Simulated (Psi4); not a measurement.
# [AlF4]− (fluoroaluminate) at TPSSh/6-311+G(d,p)

Aim: the vertical ionisation energy of [AlF4]− (fluoroaluminate) at TPSSh/6-311+G**, from 2 runs. 

The calculation is run with Psi4 1.11.

4 further runs of the same task are left out: 3 that didn't finish, 1 set aside as unsound or not needed.

## (1) The structure to begin with

[AlF4]−: 5 atoms, total charge -1, spin state singlet. SMILES: `[F][Al-]([F])([F])[F]`. The shape is that of a PBE0-D4/def2-TZVPD optimisation.

Bond lengths: F1–Al2 1.689 Å, Al2–F3 1.689 Å, Al2–F4 1.689 Å, Al2–F5 1.689 Å. Angles: F1–Al2–F3 109.5°, F1–Al2–F4 109.5°, F1–Al2–F5 109.5°, F3–Al2–F4 109.5°, F3–Al2–F5 109.5°, F4–Al2–F5 109.5°.

## (2) A single-point energy at TPSSh/6-311+G(d,p)

Contents of input.inp:

```
memory 2200 MB

molecule geom {
  -1 1
  F
  Al 1 R2
  F 2 R3 1 A3
  F 2 R4 3 A4 1 D4
  F 2 R5 3 A5 4 D5

  R2 = 1.688887
  R3 = 1.688882
  A3 = 109.4705
  R4 = 1.688892
  A4 = 109.47011
  D4 = 119.99963
  R5 = 1.688837
  A5 = 109.47053
  D5 = 120.00065
  units angstrom
  symmetry c1
}

set globals {
  basis 6-311+G**
  puream true
  e_convergence 1e-09
  d_convergence 1e-08
  scf_type pk
  dft_radial_points 99
  dft_spherical_points 590
}

E, wfn = energy('tpssh', return_wfn=True)
oeprop(wfn, 'QUADRUPOLE', 'WIBERG_LOWDIN_INDICES', 'LOWDIN_CHARGES')
```

Run with:

```
$ psi4 -n 1 input.inp input.out
```

input.out:

```text
[...]
  Running in c1 symmetry.
[...]
  Nuclear repulsion =  239.890503312366121
[...]
  Multiplicity = 1
[...]
  Nalpha       = 25
  Nbeta        = 25
[...]
    Number of basis functions: 118
[...]
   @RKS iter   1:  -642.00434484523316   -8.61132e-01   8.78285e-03 ADIIS/DIIS
[...]
   @RKS iter   9:  -642.32680304681389   -5.47288e-10   5.82050e-09 DIIS
[...]
    Orbital Energies [Eh]
    ---------------------
    Doubly Occupied:
       1A    -55.711895     2A    -24.358878     3A    -24.358874
       4A    -24.358869     5A    -24.358868     6A     -3.887555
       7A     -2.431929     8A     -2.431929     9A     -2.431929
      10A     -0.930719    11A     -0.914658    12A     -0.914650
      13A     -0.914648    14A     -0.271267    15A     -0.224280
      16A     -0.224276    17A     -0.224275    18A     -0.191055
      19A     -0.191053    20A     -0.184732    21A     -0.184731
      22A     -0.184731    23A     -0.160907    24A     -0.160905
      25A     -0.160903
[...]
  @RKS Final Energy:  -642.32680304681389
   => Energetics <=
    Nuclear Repulsion Energy =            239.8905033123661212
    One-Electron Energy =               -1386.0827953055204489
    Two-Electron Energy =                 559.0023768643010271
    DFT Exchange-Correlation Energy =     -55.1368879179604718
    Empirical Dispersion Energy =           0.0000000000000000
    VV10 Nonlocal Energy =                  0.0000000000000000
    Total Energy =                       -642.3268030468138932
[...]
 Multipole Moments:
 ------------------------------------------------------------------------------------
     Multipole            Electronic (a.u.)      Nuclear  (a.u.)        Total (a.u.)
 ------------------------------------------------------------------------------------
 L = 1.  Multiply by 2.5417464519 to convert [e a0] to [Debye]
 Dipole X            :          0.0000614            0.0000038            0.0000652
 Dipole Y            :          0.0000786            0.0000066            0.0000852
 Dipole Z            :          0.0000155            0.0000005            0.0000160
 Magnitude           :                                                    0.0001085
 L = 2.  Multiply by 1.3450342976 to convert [e a0^2] to [Debye ang]
 Quadrupole XX       :       -152.1283741          122.2295650          -29.8988092
 Quadrupole XY       :          0.0021085           -0.0019323            0.0001762
[...]
```

Wall time 69 s (1 thread of Intel Xeon Platinum 8175M at 2.50GHz (Skylake/Cascade Lake), shared host); peak memory 0.69 GiB.

## (3) Doublet neutral AlF4: energy and forces at UTPSSh/6-311+G(d,p)

Contents of alf4.inp:

```
memory 2.2 GB

molecule system {
  0 2
  F     -0.101500    -0.294000     1.660000
  Al     0.000000     0.000000     0.000000
  F     -1.343000     0.895800    -0.496200
  F      0.034500    -1.469900    -0.831000
  F      1.409900     0.868100    -0.332800
  symmetry c1
}

set {
  basis 6-311+G**
  reference uks
  puream true
  e_convergence 1e-09
  d_convergence 1e-08
  scf_type pk
  dft_radial_points 99
  dft_spherical_points 590
  maxiter 100
}

energy_value, wavefunction = gradient("tpssh", return_wfn=True)
oeprop(wavefunction, "MULLIKEN_CHARGES", "MAYER_INDICES", "DIPOLE", title="TPSSH")
```

Run with:

```
$ psi4 -n 1 alf4.inp alf4.out
```

alf4.out, cut to the lines that bear on the results:

```text
[...]
  Running in c1 symmetry.
[...]
  Nuclear repulsion =  239.890506033856099
[...]
  Multiplicity = 2
[...]
  Nalpha       = 25
  Nbeta        = 24
[...]
    Number of basis functions: 118
[...]
   @UKS iter   1:  -641.89432225317296   -7.51109e-01   6.26444e-03 DIIS/ADIIS
[...]
   @UKS iter  32:  -642.05693295227138   -3.75167e-12   7.20112e-09 DIIS
[...]
   @S^2 Observed:                7.544268434E-01
[...]
  @UKS Final Energy:  -642.05693295227138
   => Energetics <=
    Nuclear Repulsion Energy =            239.8905060338560986
    One-Electron Energy =               -1372.6755932985479376
    Two-Electron Energy =                 545.4955409463191245
    DFT Exchange-Correlation Energy =     -54.7673866338987096
    Empirical Dispersion Energy =           0.0000000000000000
    VV10 Nonlocal Energy =                  0.0000000000000000
    Total Energy =                       -642.0569329522713815
[...]
  -Total Gradient:
     Atom            X                  Y                   Z
    ------   -----------------  -----------------  -----------------
       1       -0.001378925683     0.003369700774    -0.011951643993
       2        0.000011457610     0.000013320595    -0.000004579300
       3        0.008893835172    -0.006480569212     0.005906282452
       4        0.001933712911     0.011231641462     0.005079652081
       5       -0.009428953041    -0.008126673669     0.000951213810
[...]
 Multipole Moments:
 ------------------------------------------------------------------------------------
     Multipole            Electronic (a.u.)      Nuclear  (a.u.)        Total (a.u.)
 ------------------------------------------------------------------------------------
 L = 1.  Multiply by 2.5417464519 to convert [e a0] to [Debye]
 Dipole X            :         -0.0000330            0.0000076           -0.0000254
 Dipole Y            :         -0.0000273            0.0000000           -0.0000273
 Dipole Z            :          0.0000012           -0.0000000            0.0000012
 Magnitude           :                                                    0.0000373
[...]
  Mulliken Charges: (a.u.)
   Center  Symbol    Alpha    Beta     Spin     Total
       1     F     4.67699  4.40882  0.26816 -0.08581
       2    AL     6.29207  6.36471 -0.07264  0.34321
       3     F     4.67699  4.40880  0.26819 -0.08580
[...]
```

Run time: 5.7 min. Hardware: 1 thread of Intel Xeon Platinum 8175M at 2.50GHz (Skylake/Cascade Lake), shared host; peak memory 0.69 GiB.

## (4) Results

At TPSSh/6-311+G**:

| quantity | value |
| --- | --- |
| singlet [AlF4]−: total energy | -642.32680 Eh |
| singlet [AlF4]−: HOMO energy | -4.38 eV |
| singlet [AlF4]−: LUMO energy | 3.84 eV |
| singlet [AlF4]−: HOMO–LUMO gap (to an unbound level, set by the basis) | 8.22 eV |
| doublet neutral AlF4: total energy | -642.05693 Eh |
| doublet neutral AlF4: dipole moment | 0.00 D |
| doublet neutral AlF4: HOMO energy (highest over α and β) | -11.23 eV |
| doublet neutral AlF4: LUMO energy (lowest over α and β) | -10.35 eV |
| doublet neutral AlF4: ⟨S²⟩ | 0.754 |
| doublet neutral AlF4: largest force on an atom | 0.642 eV/Å |
| vertical detachment energy (to the doublet neutral) | 7.344 eV |

In words: The vertical ionisation energy comes to 7.34 eV (169 kcal/mol). −ε(HOMO) before ionisation, 4.38 eV, is 2.97 eV below this ionisation energy. Mulliken charges (doublet neutral AlF4) run from -0.09 on F1 to +0.34 on Al2; in a basis this large or diffuse they mean little.
